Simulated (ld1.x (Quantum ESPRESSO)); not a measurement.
# Pseudopotential generation for Tl: PAW, PBE, part 2 of 2

Do these settings give a usable potential? It is generated, then checked for transferability, scattering, ghosts and hardness.

ld1.x (Quantum ESPRESSO) 7.5; PBE, scalar-relativistic. Step numbers count through all parts.

### 3 Transferability test

Tl.test.in reads:

```
 &input
   title='Tl', zed=81., rel=1, dft='PBE', iswitch=2,
   config='[Xe] 4f14 5d10 5f-2 6s2 6p1'
 /
 &test
   file_pseudo='Tl.UPF', nconf=8,
   configts(1)='5s2 5p6 5d10 6s2 6p1',
   configts(2)='5s2 5p6 5d10 6s2 6p0',
   configts(3)='5s2 5p6 5d10 6s1 6p0',
   configts(4)='5s2 5p6 5d10 6s0 6p0',
   configts(5)='5s2 5p6 5d9 6s2 6p2',
   configts(6)='5s1 5p6 5d10 6s2 6p1',
   configts(7)='5s2 5p6 5d9 6s0 6p0',
   configts(8)='5s2 5p6 5d9 6s2 6p1'
 /
```

On the command line:

```
$ ld1.x < Tl.test.in > Tl.test.out
```

Tl.test.out, the pseudopotential blocks, each with the warnings that came before it:

```text
     ---------------------- Testing the pseudopotential ----------------------

     Tl
     scalar relativistic calculation

     atomic number is 81.00   valence charge is 21.00
     dft =SLA  PW   PBX  PBC   lsd =0 sic =0 latt =0  beta=0.20 tr2=1.0E-14
     mesh =1281 r(mesh) = 100.03807 xmin = -7.00 dx = 0.01250

     n l     nl             e AE (Ry)        e PS (Ry)    De AE-PS (Ry)
     1 0     5S   1( 2.00)       -9.62833       -9.62759       -0.00075
     2 1     5P   1( 6.00)       -5.59299       -5.59266       -0.00034
     3 2     5D   1(10.00)       -1.13818       -1.13804       -0.00013
     2 0     6S   1( 2.00)       -0.70160       -0.70160       -0.00001
     3 1     6P   1( 1.00)       -0.17421       -0.17421        0.00000

     eps = 5.8E-15  iter = 27

     Etot =  -40491.900530 Ry,  -20245.950265 Ha, -550920.372581 eV
     Etotps = -1062.562953 Ry,    -531.281476 Ha,  -14456.905458 eV

     Ekin =     568.083177 Ry,     284.041589 Ha,    7729.165376 eV
     Encl =   -1164.688038 Ry,    -582.344019 Ha,  -15846.388030 eV
     Ehrt =     290.677752 Ry,     145.338876 Ha,    3954.872293 eV
     Ecxc =    -756.635844 Ry,    -378.317922 Ha,  -10294.555098 eV
     (Ecc =      -2.691211 Ry,      -1.345605 Ha,     -36.615789 eV)

     ---------------------- End of pseudopotential test ----------------------

     ---------------------- Testing the pseudopotential ----------------------

     Tl
     scalar relativistic calculation

     atomic number is 81.00   valence charge is 21.00
     dft =SLA  PW   PBX  PBC   lsd =0 sic =0 latt =0  beta=0.20 tr2=1.0E-14
     mesh =1281 r(mesh) = 100.03807 xmin = -7.00 dx = 0.01250

     n l     nl             e AE (Ry)        e PS (Ry)    De AE-PS (Ry)
     1 0     5S   1( 2.00)      -10.16343      -10.15671       -0.00673  !
     2 1     5P   1( 6.00)       -6.12892       -6.12509       -0.00384
     3 2     5D   1(10.00)       -1.67244       -1.66981       -0.00263
     2 0     6S   1( 2.00)       -1.19866       -1.19937        0.00070
     3 1     6P   1( 0.00)       -0.60196       -0.60059       -0.00137

     eps = 8.1E-16  iter = 23

     Etot =  -40491.520765 Ry,  -20245.760383 Ha, -550915.205618 eV
     Etotps = -1062.183591 Ry,    -531.091795 Ha,  -14451.743974 eV
     dEtot_ae =       0.379765 Ry
     dEtot_ps =       0.379362 Ry,   Delta E=       0.000403 Ry

     Ekin =     572.410289 Ry,     286.205145 Ha,    7788.038738 eV
     Encl =   -1157.976775 Ry,    -578.988387 Ha,  -15755.076641 eV
     Ehrt =     279.794647 Ry,     139.897324 Ha,    3806.800106 eV
     Ecxc =    -756.411752 Ry,    -378.205876 Ha,  -10291.506178 eV
     (Ecc =      -2.691211 Ry,      -1.345605 Ha,     -36.615789 eV)

     ---------------------- End of pseudopotential test ----------------------

     ---------------------- Testing the pseudopotential ----------------------

     Tl
     scalar relativistic calculation

     atomic number is 81.00   valence charge is 21.00
     dft =SLA  PW   PBX  PBC   lsd =0 sic =0 latt =0  beta=0.20 tr2=1.0E-14
     mesh =1281 r(mesh) = 100.03807 xmin = -7.00 dx = 0.01250

     n l     nl             e AE (Ry)        e PS (Ry)    De AE-PS (Ry)
     1 0     5S   1( 2.00)      -10.94332      -10.94326       -0.00007
     2 1     5P   1( 6.00)       -6.90921       -6.90918       -0.00003
     3 2     5D   1(10.00)       -2.43702       -2.43666       -0.00036
     2 0     6S   1( 1.00)       -1.86485       -1.86507        0.00022
     3 1     6P   1( 0.00)       -1.17805       -1.17776       -0.00029

     eps = 8.5E-15  iter = 18

     Etot =  -40489.993497 Ry,  -20244.996748 Ha, -550894.426070 eV
     Etotps = -1060.655268 Ry,    -530.327634 Ha,  -14430.950080 eV
     dEtot_ae =       1.907033 Ry
     dEtot_ps =       1.907685 Ry,   Delta E=      -0.000652 Ry

     Ekin =     566.184136 Ry,     283.092068 Ha,    7703.327602 eV
     Encl =   -1135.808137 Ry,    -567.904068 Ha,  -15453.456957 eV
     Ehrt =     264.687417 Ry,     132.343708 Ha,    3601.255766 eV
     Ecxc =    -755.718683 Ry,    -377.859342 Ha,  -10282.076491 eV
     (Ecc =      -2.691211 Ry,      -1.345605 Ha,     -36.615789 eV)

     ---------------------- End of pseudopotential test ----------------------

     ---------------------- Testing the pseudopotential ----------------------

     Tl
     scalar relativistic calculation

     atomic number is 81.00   valence charge is 21.00
     dft =SLA  PW   PBX  PBC   lsd =0 sic =0 latt =0  beta=0.20 tr2=1.0E-14
     mesh =1281 r(mesh) = 100.03807 xmin = -7.00 dx = 0.01250

     n l     nl             e AE (Ry)        e PS (Ry)    De AE-PS (Ry)
     1 0     5S   1( 2.00)      -11.78637      -11.79394        0.00757  !
     2 1     5P   1( 6.00)       -7.75114       -7.75524        0.00410
     3 2     5D   1(10.00)       -3.25725       -3.26064        0.00339
     2 0     6S   1( 0.00)       -2.57367       -2.57272       -0.00094
     3 1     6P   1( 0.00)       -1.80271       -1.80618        0.00347

     eps = 8.8E-15  iter = 27

     Etot =  -40487.778213 Ry,  -20243.889107 Ha, -550864.285603 eV
     Etotps = -1058.439385 Ry,    -529.219692 Ha,  -14400.801459 eV
     dEtot_ae =       4.122317 Ry
     dEtot_ps =       4.123568 Ry,   Delta E=      -0.001251 Ry

     Ekin =     557.893805 Ry,     278.946903 Ha,    7590.531907 eV
     Encl =   -1110.528354 Ry,    -555.264177 Ha,  -15109.507986 eV
     Ehrt =     249.156270 Ry,     124.578135 Ha,    3389.943747 eV
     Ecxc =    -754.961106 Ry,    -377.480553 Ha,  -10271.769126 eV
     (Ecc =      -2.691211 Ry,      -1.345605 Ha,     -36.615789 eV)

     ---------------------- End of pseudopotential test ----------------------

     ---------------------- Testing the pseudopotential ----------------------

     Tl
     scalar relativistic calculation

     atomic number is 81.00   valence charge is 21.00
     dft =SLA  PW   PBX  PBC   lsd =0 sic =0 latt =0  beta=0.20 tr2=1.0E-14
     mesh =1281 r(mesh) = 100.03807 xmin = -7.00 dx = 0.01250

     n l     nl             e AE (Ry)        e PS (Ry)    De AE-PS (Ry)
     1 0     5S   1( 2.00)      -10.02976      -10.00414       -0.02561  !
     2 1     5P   1( 6.00)       -5.97511       -5.95968       -0.01543  !
     3 2     5D   1( 9.00)       -1.45471       -1.44868       -0.00603  !
     2 0     6S   1( 2.00)       -0.85872       -0.85823       -0.00049
     3 1     6P   1( 2.00)       -0.25632       -0.25583       -0.00050

     eps = 3.9E-15  iter = 73

     Etot =  -40490.818955 Ry,  -20245.409477 Ha, -550905.656997 eV
     Etotps = -1061.486481 Ry,    -530.743240 Ha,  -14442.259312 eV
     dEtot_ae =       1.081575 Ry
     dEtot_ps =       1.076472 Ry,   Delta E=       0.005104 Ry

     Ekin =     575.385407 Ry,     287.692703 Ha,    7828.517270 eV
     Encl =   -1164.825354 Ry,    -582.412677 Ha,  -15848.256313 eV
     Ehrt =     284.113313 Ry,     142.056656 Ha,    3865.558547 eV
     Ecxc =    -756.159846 Ry,    -378.079923 Ha,  -10288.078815 eV
     (Ecc =      -2.691211 Ry,      -1.345605 Ha,     -36.615789 eV)

     ---------------------- End of pseudopotential test ----------------------

     Warning: n=2, l=1 expected 0 nodes, found 1
     ---------------------- Testing the pseudopotential ----------------------

     Tl
     scalar relativistic calculation

     atomic number is 81.00   valence charge is 21.00
     dft =SLA  PW   PBX  PBC   lsd =0 sic =0 latt =0  beta=0.20 tr2=1.0E-14
     mesh =1281 r(mesh) = 100.03807 xmin = -7.00 dx = 0.01250

     n l     nl             e AE (Ry)        e PS (Ry)    De AE-PS (Ry)
     1 0     5S   1( 1.00)      -10.77998      -10.85033        0.07034  !
     2 1     5P   1( 6.00)       -6.68892       -6.70776        0.01884  !
     3 2     5D   1(10.00)       -2.10122       -2.12756        0.02633  !
     2 0     6S   1( 2.00)       -1.39206       -1.37902       -0.01304  !
     3 1     6P   1( 1.00)       -0.72058       -0.73720        0.01663  !

     eps = 8.5E-16  iter = 37

     Etot =  -40481.718916 Ry,  -20240.859458 Ha, -550781.844657 eV
     Etotps = -1052.323036 Ry,    -526.161518 Ha,  -14317.584300 eV
     dEtot_ae =      10.181615 Ry
     dEtot_ps =      10.239916 Ry,   Delta E=      -0.058302 Ry

     Ekin =     516.399459 Ry,     258.199729 Ha,    7025.972562 eV
     Encl =   -1084.671985 Ry,    -542.335993 Ha,  -14757.714171 eV
     Ehrt =     270.202061 Ry,     135.101031 Ha,    3676.286325 eV
     Ecxc =    -754.252571 Ry,    -377.126285 Ha,  -10262.129016 eV
     (Ecc =      -2.691211 Ry,      -1.345605 Ha,     -36.615789 eV)

     ---------------------- End of pseudopotential test ----------------------

     ---------------------- Testing the pseudopotential ----------------------

     Tl
     scalar relativistic calculation

     atomic number is 81.00   valence charge is 21.00
     dft =SLA  PW   PBX  PBC   lsd =0 sic =0 latt =0  beta=0.20 tr2=1.0E-14
     mesh =1281 r(mesh) = 100.03807 xmin = -7.00 dx = 0.01250

     n l     nl             e AE (Ry)        e PS (Ry)    De AE-PS (Ry)
     1 0     5S   1( 2.00)      -13.00758      -13.05160        0.04403  !
     2 1     5P   1( 6.00)       -8.94726       -8.96941        0.02215  !
     3 2     5D   1( 9.00)       -4.36961       -4.37933        0.00972  !
     2 0     6S   1( 0.00)       -3.44713       -3.45293        0.00580  !
     3 1     6P   1( 0.00)       -2.56479       -2.56271       -0.00207

     eps = 3.9E-15  iter = 40

     Etot =  -40483.971824 Ry,  -20241.985912 Ha, -550812.497041 eV
     Etotps = -1054.625994 Ry,    -527.312997 Ha,  -14348.917633 eV
     dEtot_ae =       7.928706 Ry
     dEtot_ps =       7.936959 Ry,   Delta E=      -0.008253 Ry

     Ekin =     548.398564 Ry,     274.199282 Ha,    7461.342573 eV
     Encl =   -1077.823668 Ry,    -538.911834 Ha,  -14664.538071 eV
     Ehrt =     228.342920 Ry,     114.171460 Ha,    3106.763702 eV
     Ecxc =    -753.543810 Ry,    -376.771905 Ha,  -10252.485838 eV
     (Ecc =      -2.691211 Ry,      -1.345605 Ha,     -36.615789 eV)

     ---------------------- End of pseudopotential test ----------------------

     ---------------------- Testing the pseudopotential ----------------------

     Tl
     scalar relativistic calculation

     atomic number is 81.00   valence charge is 21.00
     dft =SLA  PW   PBX  PBC   lsd =0 sic =0 latt =0  beta=0.20 tr2=1.0E-14
     mesh =1281 r(mesh) = 100.03807 xmin = -7.00 dx = 0.01250

     n l     nl             e AE (Ry)        e PS (Ry)    De AE-PS (Ry)
     1 0     5S   1( 2.00)      -10.58686      -10.61355        0.02669  !
     2 1     5P   1( 6.00)       -6.53251       -6.54453        0.01203  !
     3 2     5D   1( 9.00)       -2.00971       -2.01287        0.00316
     2 0     6S   1( 2.00)       -1.37813       -1.38085        0.00272
     3 1     6P   1( 1.00)       -0.71680       -0.71415       -0.00265

     eps = 1.9E-15  iter = 31

     Etot =  -40490.339553 Ry,  -20245.169776 Ha, -550899.134403 eV
     Etotps = -1061.000572 Ry,    -530.500286 Ha,  -14435.648181 eV
     dEtot_ae =       1.560977 Ry
     dEtot_ps =       1.562381 Ry,   Delta E=      -0.001404 Ry

     Ekin =     560.399645 Ry,     280.199822 Ha,    7624.625595 eV
     Encl =   -1138.392758 Ry,    -569.196379 Ha,  -15488.622516 eV
     Ehrt =     272.491719 Ry,     136.245859 Ha,    3707.438702 eV
     Ecxc =    -755.499177 Ry,    -377.749589 Ha,  -10279.089962 eV
     (Ecc =      -2.691211 Ry,      -1.345605 Ha,     -36.615789 eV)

     ---------------------- End of pseudopotential test ----------------------
```

The tests as a table, with energies relative to 5s2 5p6 5d10 6s2 6p1. A star marks tests that logged a warning.

| valence configuration | charge | ΔE all-electron (eV) | error AE − PS (meV) |
| --- | --- | --- | --- |
| 5s2 5p6 5d10 6s2 6p0 | +1 | 5.167 | +5.5 |
| 5s2 5p6 5d10 6s1 6p0 | +2 | 25.947 | -8.9 |
| 5s2 5p6 5d10 6s0 6p0 | +3 | 56.087 | -17 |
| 5s2 5p6 5d9 6s2 6p2 | 0 | 14.716 | +69 |
| 5s1 5p6 5d10 6s2 6p1 * | +1 | 138.528 | -793 |
| 5s2 5p6 5d9 6s0 6p0 | +4 | 107.876 | -112 |
| 5s2 5p6 5d9 6s2 6p1 | +1 | 21.238 | -19 |

### 4 Logarithmic derivatives

Taken from the files of the generation run. The phase is arctan(r·u′/u) with u = r·R, unwrapped, with energies in Ry. A pole is an energy at which the radial function vanishes at the test radius. The pseudo phase is shifted by a multiple of π to meet the all-electron one at the reference energy. Levels narrower than the energy grid can be missing from the poles. Left out: s, p, where the overlap operator is not positive , so their phases aren't trusted. The last column is the largest difference on the grid between −1 and +1 Ry.

| channel | radius (bohr) | reference (Ry) | poles AE | poles PS | window around the reference with phases within 0.05 rad (Ry) | largest difference near zero (rad) |
| --- | --- | --- | --- | --- | --- | --- |
| d | 1.80 | -1.14 | 0.43 | 0.43 | the whole range | 0.000 |
| f | 1.80 | 0.35 | -8.38 | 4.75 | -8.3 to 2.2 | 0.001 |

Phases (rad) along the scan:

| E (Ry) | f AE | f PS | d AE | d PS |
| --- | --- | --- | --- | --- |
| -12.00 | 1.418 | -1.723 | 1.403 | 1.403 |
| -11.52 | 1.415 | -1.726 | 1.399 | 1.399 |
| -11.04 | 1.412 | -1.729 | 1.395 | 1.395 |
| -10.56 | 1.409 | -1.732 | 1.390 | 1.390 |
| -10.08 | 1.405 | -1.735 | 1.385 | 1.385 |
| -9.60 | 1.401 | -1.739 | 1.380 | 1.380 |
| -9.12 | 1.396 | -1.743 | 1.374 | 1.374 |
| -8.64 | 1.386 | -1.747 | 1.367 | 1.367 |
| -8.16 | -1.740 | -1.751 | 1.360 | 1.360 |
| -7.68 | -1.752 | -1.756 | 1.351 | 1.351 |
| -7.20 | -1.758 | -1.761 | 1.342 | 1.342 |
| -6.72 | -1.764 | -1.766 | 1.331 | 1.331 |
| -6.24 | -1.771 | -1.772 | 1.318 | 1.318 |
| -5.76 | -1.778 | -1.779 | 1.303 | 1.303 |
| -5.28 | -1.785 | -1.786 | 1.284 | 1.284 |
| -4.80 | -1.793 | -1.794 | 1.261 | 1.261 |
| -4.32 | -1.802 | -1.803 | 1.231 | 1.231 |
| -3.84 | -1.812 | -1.813 | 1.189 | 1.189 |
| -3.36 | -1.824 | -1.825 | 1.127 | 1.127 |
| -2.88 | -1.837 | -1.838 | 1.024 | 1.024 |
| -2.40 | -1.853 | -1.854 | 0.822 | 0.822 |
| -1.92 | -1.871 | -1.872 | 0.330 | 0.329 |
| -1.44 | -1.893 | -1.894 | -0.602 | -0.602 |
| -0.96 | -1.920 | -1.921 | -1.163 | -1.162 |
| -0.48 | -1.954 | -1.955 | -1.390 | -1.390 |
| 0.00 | -1.999 | -2.000 | -1.505 | -1.505 |
| 0.48 | -2.061 | -2.061 | -1.577 | -1.577 |
| 0.96 | -2.150 | -2.151 | -1.628 | -1.628 |
| 1.44 | -2.289 | -2.294 | -1.669 | -1.669 |
| 1.92 | -2.524 | -2.547 | -1.704 | -1.704 |
| 2.40 | -2.933 | -3.018 | -1.738 | -1.738 |
| 2.88 | -3.502 | -3.671 | -1.772 | -1.772 |
| 3.36 | -3.970 | -4.153 | -1.808 | -1.809 |
| 3.84 | -4.246 | -4.422 | -1.850 | -1.851 |
| 4.32 | -4.408 | -4.591 | -1.900 | -1.901 |
| 4.80 | -4.510 | -4.724 | -1.963 | -1.964 |

### 5 Cutoff and ghost test in a Bessel basis

A separate test, outside the generator: the pseudo-atom's Hamiltonian at the reference potential is diagonalised in spherical Bessel functions j_l(qr) that vanish at 20 bohr, with q² up to the cutoff.

No cutoffs are read. The overlap operator is not positive in s, p (lowest eigenvalue -4.176), so the test is not defined there. The ghost test is not conclusive.

### 6 What came out

The summary covers parts 1 to 2.

| quantity | value |
| --- | --- |
| cutoffs | not determined |
| bound ghosts | not determined |
| largest miss of a reference level | 10 meV (5s) |
| largest test error (AE − PS) | -793 meV, for 5s1 5p6 5d10 6s2 6p1 (this test logged a warning) |
| largest phase difference near zero energy, channels read | 0.001 rad |
| lowest eigenvalue of the overlap (Bessel basis) | -4.176 (s) |

The overlap operator is not positive definite in s, p, so a plane-wave run would break down once the basis is large enough. By total energies transferability is poor: the largest error is 793 meV on 138.5 eV, for 5s1 5p6 5d10 6s2 6p1. That test lies far up in energy; among those under 40 eV, nearer to bonding, the largest error is 69 meV. No cutoffs are read. Ghosts could not be judged. Near zero energy the phases of the channels with partial waves that could be evaluated agree within 0.001 rad. All of this concerns the isolated atom, not yet a solid.

Timing: the run behind this took 3.7 s on one thread of Arm Neoverse V1. The machine was shared with other jobs, which can slow a run.
